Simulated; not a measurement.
# In4Se4 sheet: levels of theory, part 2 of 2

The task, for In4Se4 sheet: compare levels of theory; the runs are relaxing the atoms and single point.

unnamed code; DFT PBE+D3(BJ), scalar-relativistic, plane waves, PAW, and further levels as typed in the inputs.

### Step 5. Single point: HSE06

It takes the final geometry of step 2.

File input.yaml:

```yaml
crystal:
  lattice:
    - [4.0, 0.0, 0.0]
    - [-2.0, 3.4987426313, 0.0]
    - [0.0, 0.0, 51.2000000031]
  atoms:
    - { symbol: Se, position: [0.3315314083, 0.6630628167, 0.175438741] }
    - { symbol: In, position: [-0.0005581247, -0.0011162494, 0.2007969305] }
    - { symbol: In, position: [-0.0005585062, -0.0011170124, 0.2553525292] }
    - { symbol: Se, position: [0.3314610363, 0.6629220726, 0.2806480329] }
    - { symbol: Se, position: [0.0006428863, 0.0012857725, 0.3385172052] }
    - { symbol: In, position: [0.6685622571, 0.3371245142, 0.3637798008] }
    - { symbol: In, position: [0.6684094909, 0.3368189819, 0.4183352231] }
    - { symbol: Se, position: [0.0005095519, 0.0010191039, 0.4436940373] }
  periodic: [true, true, false]
scf:
  occupations: { method: gaussian, width: 0.01 }
  n_extra_bands: 6
output:
  eigenvalues: true
  eigenstates: { kpoints: [[0.0, 0.0, 0.0]], top_band: c3, e_range: [-3, 4] }
  write_density: true
  write_potential: true
  elf: true
  volumetric_format: npy
kpoints:
  mp_grid: { grid: [10, 10, 1] }
hamiltonian:
  xc: hse06
```

Command:

```console
dft run input.yaml --threads 4 --pin off --max-ram 12288MiB --backend cpu --events-out ev --progress --plain --runs-dir out
```

Log:

```text
Warning: RAYON_NUM_THREADS=4 ignored (pool sized by the plan → 4); use --threads N
scf.n_extra_bands = 6 over 58 filled bands (N_el = 116.0): the run solves 64 bands
Engine: dft, x86_64-unknown-linux-gnu
Pseudopotentials: kind: paw
Pseudopotential: Se, paw, valence charge 16, recommended cutoff 420 eV (normal), Se.paw
Pseudopotential: In, paw, valence charge 13, recommended cutoff 420 eV (normal), In.paw
Functional definition: HSE06
  parameter a = 0.25
  parameter omega = 0.11/bohr
  exchange = pbe_x - a*pbe_x_sr(omega) + a*exact_x_sr(omega)
  correlation = pbe_c
Crystal: 8 atoms, lattice volume = 716.542 Å³
Basis set: ecut = 420 eV, 14079 PW (Γ)
Bands: 64, of which v1, the nominal top of the filled ones, is band 58 counted from 1 (57 counted from 0)
Symmetry: 2 space group operations
Space group: Cm (ITA 8), of the structure as read, at distance tolerance 8.9e-5 Å
k-points: 31 of 100 (time reversal used)
Non-local potential: Se, projectors of the file, l = 0: 2, l = 1: 2, l = 2: 3, l = 3: 1
Non-local potential: In, projectors of the file, l = 0: 2, l = 1: 2, l = 2: 2, l = 3: 2
PAW form: soft (Blöchl's): semilocal exchange-correlation on the pseudo side does not see the compensation charge
PAW frozen core: Se, regenerated for the run's functional, and the local potential with it (the file was generated under x = pbe(κ = 0.804, μ = 0.2195149727645171), c = pbe(β = 0.06672455060314922))
PAW frozen core: In, regenerated for the run's functional, and the local potential with it (the file was generated under x = pbe(κ = 0.804, μ = 0.2195149727645171), c = pbe(β = 0.06672455060314922))
PAW one-centre angular grid: Se, 590 points (default); XC on 64 Gauss nodes
PAW one-centre angular grid: In, 590 points (default); XC on 64 Gauss nodes
Initial density: superposition of atomic densities (neutral atoms: chi_scale 0, normalization atom), corrected by the library's trained network
Initial wavefunctions: pseudopotential atomic-orbital guess
Functional: x = pbe(κ = 0.804, μ = 0.2195149727645171), c = pbe(β = 0.06672455060314922), warm-up for x = pbe(κ = 0.804, μ = 0.2195149727645171) + 0.25 (exact − pbe) at short range (hse, ω = 0.20786987370883472 Å⁻¹), c = pbe(β = 0.06672455060314922); HSE06 as pw.x's `hse` composes it (authors' and Libxc's form: `xc: wpbeh`)
SCF iter   1: F=—  HF=-44271.810399 eV  |F-HF|=—  |Δ(HF+E_count)|=         —  Δρ=1.36e-3  dr2=8.44e-2  ethr=1.77e-3  ⟨swp⟩=9.0  Hψ=8185  notcnv=2
preconditioner: auto → none  [insulator: Δε(μ)=1.089 eV  Ē_g=12.746 eV  σ=0.010 eV  W_gap=1.00  n_scr=122 (ndim 8)  ℏωp=12.1 eV  f_vac=0.667  D(μ)=0.00/eV (n_scr^D=0)]
SCF iter   2: F=—  HF=-44271.901008 eV  |F-HF|=—  |Δ(HF+E_count)|=   9.06e-2  Δρ=2.71e-3  dr2=9.28e-1  ethr=7.27e-5  ⟨swp⟩=6.8  Hψ=6247  notcnv=0  defer=112
SCF iter   3: F=—  HF=-44271.807936 eV  |F-HF|=—  |Δ(HF+E_count)|=   9.31e-2  Δρ=6.31e-4  dr2=3.24e-2  ethr=7.27e-5  ⟨swp⟩=6.2  Hψ=5477  notcnv=0  defer=154
iter 4 solved again at ethr=7.28e-7 eV; its pass at ethr=2.80e-5 eV (dr2=8.45e-4 eV) is discarded
SCF iter   4: F=—  HF=-44271.804553 eV  |F-HF|=—  |Δ(HF+E_count)|=   3.38e-3  Δρ=2.60e-4  dr2=1.10e-3  ethr=7.28e-7  ⟨swp⟩=6.5  Hψ=10366  notcnv=0  defer=31
eigensolver tolerance schedule calibrated: the retry pair's looser diagonalisation under-reported the residual by θ = 0.23 (0.15/decade); ethr = c·dr2/N_el runs at the constant in force after the calibration composes with the one it found (an armed cap, an earlier calibration), c = 4.7e-2
SCF iter   5: F=—  HF=-44271.804734 eV  |F-HF|=—  |Δ(HF+E_count)|=   1.81e-4  Δρ=1.51e-4  dr2=1.28e-3  ethr=4.45e-7  ⟨swp⟩=6.6  Hψ=5307  notcnv=0  defer=56
SCF iter   6: F=—  HF=-44271.804730 eV  |F-HF|=—  |Δ(HF+E_count)|=   3.85e-6  Δρ=1.09e-4  dr2=5.85e-4  ethr=4.45e-7  ⟨swp⟩=5.9  Hψ=4916  notcnv=0  defer=100
SCF iter   7: F=—  HF=-44271.804746 eV  |F-HF|=—  |Δ(HF+E_count)|=   1.56e-5  Δρ=5.96e-5  dr2=1.36e-4  ethr=2.37e-7  ⟨swp⟩=4.0  Hψ=4062  notcnv=0  defer=35
SCF iter   8: F=-44271.804768 eV  HF=-44271.804767 eV  |F-HF|=1.47e-6  |Δ(HF+E_count)|=   2.10e-5  Δρ=1.90e-5  dr2=5.77e-6  ethr=5.52e-8  ⟨swp⟩=5.1  Hψ=4513  notcnv=0  defer=38
SCF 1 stopped early in 8 iterations: F = -44271.804768 eV  dr2 = 5.77e-6
Initial density: handed on by an earlier stage of this run
Initial wavefunctions: those handed on with the density
Functional: x = pbe(κ = 0.804, μ = 0.2195149727645171) + 0.25 (exact − pbe) at short range (hse, ω = 0.20786987370883472 Å⁻¹), c = pbe(β = 0.06672455060314922); HSE06 as pw.x's `hse` composes it (authors' and Libxc's form: `xc: wpbeh`)
Exchange kernel: α = 0.2500, screened, ω = 0.2079 Å⁻¹, Wigner–Seitz truncation, v(0) = 1046.9322 eV·Å³, q-mesh 10×10×1, nearest image of the exchange supercell L = 40.00 Å, pair-density grid 20×20×225, without the augmentation charges, whose exchange is taken in its separable form by FFT convolution over the k-point mesh (sized by the pseudopotential files, 24×24×360 at the most), smooth part of the exact exchange by density-matrix convolution
Frozen-core exchange: fock
SCF iter   1: F=—  HF=-44293.859528 eV  |F-HF|=—  |Δ(HF+E_count)|=         —  Δρ=3.04e-3  dr2=7.98e-2  ethr=4.98e-8  ⟨swp⟩=14.9  Hψ=12330  notcnv=0
preconditioner: auto → none  [insulator: Δε(μ)=1.760 eV  Ē_g=14.625 eV  σ=0.010 eV  W_gap=1.00  n_scr=122 (ndim 8)  ℏωp=12.1 eV  f_vac=0.667  D(μ)=0.00/eV (n_scr^D=0)]
[... 6 lines left out ...]
SCF iter   8: F=—  HF=-44293.858544 eV  |F-HF|=—  |Δ(HF+E_count)|=   2.48e-4  Δρ=7.36e-5  dr2=2.06e-4  ethr=4.98e-8  ⟨swp⟩=4.8  Hψ=6500  notcnv=0  defer=2
SCF iter   9: F=—  HF=-44293.859192 eV  |F-HF|=—  |Δ(HF+E_count)|=   6.49e-4  Δρ=7.24e-5  dr2=5.96e-5  ethr=4.85e-8  ⟨swp⟩=5.1  Hψ=6102  notcnv=0
SCF iter  10: F=-44293.859179 eV  HF=-44293.859181 eV  |F-HF|=1.38e-6  |Δ(HF+E_count)|=   1.15e-5  Δρ=1.40e-5  dr2=6.73e-6  ethr=2.22e-8  ⟨swp⟩=3.2  Hψ=4356  notcnv=0
SCF 2 stopped early in 10 iterations: F = -44293.859179 eV  dr2 = 6.73e-6
hybrid outer 1: dexx = +3.689e-2 eV, tail = 2.16e-4 eV
Exchange kernel: α = 0.2500, screened, ω = 0.2079 Å⁻¹, Wigner–Seitz truncation, v(0) = 1046.9322 eV·Å³, q-mesh 10×10×1, nearest image of the exchange supercell L = 40.00 Å, pair-density grid 20×20×225, without the augmentation charges, whose exchange is taken in its separable form by FFT convolution over the k-point mesh (sized by the pseudopotential files, 24×24×360 at the most), smooth part of the exact exchange by density-matrix convolution
Frozen-core exchange: fock
SCF iter   1: F=—  HF=-44293.859284 eV  |F-HF|=—  |Δ(HF+E_count)|=         —  Δρ=2.74e-5  dr2=5.70e-6  ethr=9.29e-7  ⟨swp⟩=6.4  Hψ=4263  notcnv=0
preconditioner: auto → none  [insulator: Δε(μ)=1.813 eV  Ē_g=14.616 eV  σ=0.010 eV  W_gap=1.00  n_scr=122 (ndim 8)  ℏωp=12.1 eV  f_vac=0.667  D(μ)=0.00/eV (n_scr^D=0)]
SCF iter   2: F=—  HF=-44293.859290 eV  |F-HF|=—  |Δ(HF+E_count)|=   6.21e-6  Δρ=1.85e-5  dr2=1.09e-5  ethr=4.66e-9  ⟨swp⟩=4.3  Hψ=7060  notcnv=0
SCF iter   3: F=—  HF=-44293.859289 eV  |F-HF|=—  |Δ(HF+E_count)|=   7.97e-7  Δρ=1.12e-5  dr2=5.71e-6  ethr=4.66e-9  ⟨swp⟩=4.4  Hψ=4396  notcnv=0
iter 4 solved again at ethr=2.26e-10 eV; its pass at ethr=4.66e-9 eV (dr2=2.62e-7 eV) is discarded
SCF iter   4: F=—  HF=-44293.859288 eV  |F-HF|=—  |Δ(HF+E_count)|=   7.55e-7  Δρ=5.60e-6  dr2=5.15e-7  ethr=2.26e-10  ⟨swp⟩=4.2  Hψ=8264  notcnv=0  defer=23
eigensolver tolerance schedule: the retry pair's looser diagonalisation over-reported the residual by 0.12 of it (diagonalisation noise at 0.12 of the residual, at the tolerance the schedule requests for it); recorded, not acted on — ethr = c·dr2/N_el stays at c = 1.0e-1
SCF iter   5: F=—  HF=-44293.859290 eV  |F-HF|=—  |Δ(HF+E_count)|=   1.85e-6  Δρ=5.51e-6  dr2=3.27e-7  ethr=2.02e-10  ⟨swp⟩=5.5  Hψ=6961  notcnv=0  defer=1
SCF iter   6: F=-44293.859290 eV  HF=-44293.859290 eV  |F-HF|=9.24e-9  |Δ(HF+E_count)|=   7.41e-8  Δρ=8.77e-7  dr2=1.22e-8  ethr=2.02e-10  ⟨swp⟩=3.7  Hψ=4235  notcnv=0
SCF 3 converged in 6 iterations: F = -44293.859290 eV  dr2 = 1.22e-8
hybrid outer 2: dexx = +2.296e-6 eV, tail = 1.18e-7 eV, Δε = 2.16e-3 eV (about 9.43e-5 eV left of the loop's levels)
NSCF: frozen V_eff on 1 k-points
WARN: the run was ended behind the SCF: a stop ahead of an NSCF pass. The result of record stands; what else was asked for is given out only as far as it was finished by then, or is formed of that. The run will not end as completed
hybrid SCF converged: 2 outer / 16 inner (+8 warm-up), last move |dexx| = 2.30e-6 eV, tail = 1.18e-7 eV
Stability not checked: this state was not tested for a lower state beside it, because the functional holds exact exchange (a hybrid, or Hartree-Fock), whose exchange loop this test does not read (fock_operator; see scf.lower_state_search)
Free energy (F): -44293.859290 eV
Frozen-core exchange: fock
Harris-Foulkes:  -44293.859290 eV  (|F-HF|=9.24e-9)
Internal energy: -44293.859290 eV  (E = F + TS)
E sigma→0 (E₀):  -44293.859290 eV
Fermi energy:    -5.245772 eV
--- Per-component energies (eV) ---
  E_band       = -3569.923125
  E_kinetic    = 1441.608293
  E_local      = -653411.496020  (includes V_loc(G=0)·N_el)
  E_nonlocal   = -915.424902
  E_hartree    = 325369.304013
  E_xc         = -1016.667622
  E_vxc        = -629.550918  (∫ρ·V_xc dr)
  E_exx        = -402.192153  (= α·E_x^exact, valence–valence)
  E_paw        = -24142.607226  (= ΣΔE_a)
  E_vpaw       = 10.722807  (= ΣTr[D̂ρ^β])
  E_aug_tail   = -0.002313  (compensation charges beyond the density's cutoff)
  E_ewald      = 308785.857644
  E_core_change = -2.239005  (= ΣΔE_core)
  E_smearing   = -0.000000  (= −TS)
  E_closure    = -0.000000  (closes the sum)
  Σ components = -44293.859290   (vs F -44293.859290, Δ=-2.18e-11)
--- Band table (eV; the first three rows and the last of 31) ---
  k-point 0: bands = ["-56.9557", "-56.9555", "-56.9550", "-56.9548", "-56.9326", "-56.9320", "-56.9299", "-56.9294", "-56.9210", "-56.9202", "-56.9126", "-56.9124", "-56.9070", "-56.9068", "-56.8863", "-56.8838", "-56.8809", "-56.8784", "-56.8735", "-56.8683", "-22.3073", "-22.3018", "-22.1313", "-22.1289", "-22.1259", "-22.1235", "-22.0483", "-22.0454", "-22.0429", "-22.0401", "-22.0293", "-22.0287", "-22.0233", "-22.0226", "-21.8426", "-21.8417", "-21.8368", "-21.8359", "-21.7902", "-21.7848", "-20.4619", "-20.2320", "-20.1860", "-20.0595", "-12.5278", "-12.2975", "-10.1439", "-9.5666", "-7.2357", "-7.1680", "-7.0697", "-7.0366", "-7.0080", "-6.9905", "-6.9760", "-6.9740", "-6.9184", "-6.1940", "-4.3389"]
  k-point 1: bands = ["-56.9556", "-56.9555", "-56.9550", "-56.9548", "-56.9326", "-56.9320", "-56.9299", "-56.9294", "-56.9210", "-56.9202", "-56.9126", "-56.9124", "-56.9070", "-56.9068", "-56.8863", "-56.8838", "-56.8809", "-56.8784", "-56.8735", "-56.8683", "-22.3062", "-22.3007", "-22.1593", "-22.1536", "-22.1271", "-22.1217", "-22.0753", "-22.0697", "-22.0390", "-22.0338", "-22.0322", "-22.0265", "-22.0240", "-22.0178", "-21.8614", "-21.8555", "-21.8436", "-21.8378", "-21.7664", "-21.7609", "-20.3559", "-20.1321", "-20.0872", "-19.9653", "-12.4532", "-12.2483", "-10.1193", "-9.6705", "-7.8252", "-7.6734", "-7.6074", "-7.5364", "-7.3100", "-7.1318", "-7.0962", "-7.0204", "-6.7841", "-6.1576", "-3.7768"]
  k-point 2: bands = ["-56.9556", "-56.9554", "-56.9550", "-56.9548", "-56.9326", "-56.9320", "-56.9300", "-56.9294", "-56.9210", "-56.9202", "-56.9126", "-56.9124", "-56.9070", "-56.9068", "-56.8863", "-56.8838", "-56.8809", "-56.8784", "-56.8735", "-56.8683", "-22.3094", "-22.3042", "-22.2181", "-22.2109", "-22.1421", "-22.1358", "-22.1241", "-22.1186", "-22.0385", "-22.0329", "-22.0224", "-22.0174", "-22.0096", "-22.0033", "-21.8834", "-21.8774", "-21.8460", "-21.8402", "-21.7321", "-21.7265", "-20.0724", "-19.8649", "-19.8228", "-19.7144", "-12.2790", "-12.1626", "-10.1949", "-10.1081", "-8.9625", "-8.6358", "-8.4930", "-8.0109", "-7.6369", "-7.4331", "-7.3852", "-7.2788", "-6.7222", "-6.3068", "-3.0900"]
  k-point 30: bands = ["-56.9556", "-56.9553", "-56.9549", "-56.9547", "-56.9325", "-56.9320", "-56.9299", "-56.9295", "-56.9210", "-56.9201", "-56.9126", "-56.9123", "-56.9069", "-56.9067", "-56.8863", "-56.8838", "-56.8809", "-56.8784", "-56.8735", "-56.8682", "-22.3852", "-22.3795", "-22.2748", "-22.2690", "-22.2527", "-22.2472", "-22.1379", "-22.1323", "-22.0421", "-22.0365", "-21.9916", "-21.9866", "-21.9803", "-21.9739", "-21.8961", "-21.8903", "-21.8596", "-21.8538", "-21.6771", "-21.6714", "-19.1797", "-19.0627", "-19.0224", "-18.9873", "-12.3818", "-12.3200", "-11.4590", "-11.3936", "-9.5145", "-9.3885", "-9.1279", "-9.0398", "-8.9200", "-8.7481", "-8.3076", "-7.8739", "-7.3555", "-7.1784", "-3.1787"]
  the weakly bound empty levels are not read free of the cell's end (exact_exchange)
Error: SIGTERM received: cancelled by the caller ahead of an NSCF pass, in an analysis behind the self-consistent cycle: that cycle's result was reported, and what else the deck asks for behind it is given out only as far as it was finished by then, or is formed of that: a resume of the run directory makes the rest
```

Wall time 51 min (4 threads of AMD EPYC 7R43 (Zen 3), shared host).

The SCF converged, but the job hit its time limit in the analysis after it, so its record is incomplete and it isn't used below.

### Step 6. Summary of results

The summary covers parts 1 to 2.

| step | level | energy (eV) | gap on the mesh (eV) | time |
| --- | --- | --- | --- | --- |
| 2 | PBE+D3(BJ) | -44273.886 | 1.08 | 2.3 min |
| 3 | LDA | -43365.269 | 0.91 | 49 s |
| 4 | PBE | -44271.801 | 1.08 | 48 s |

Totals of different systems or levels have different zeros; only balanced differences at one level mean anything.

In words: The gap on the mesh runs from 0.91 eV with LDA to 1.08 eV with PBE.

These are semilocal Kohn-Sham gaps, which aren't the measured quantity. Such gaps usually fall short of the measured ones.
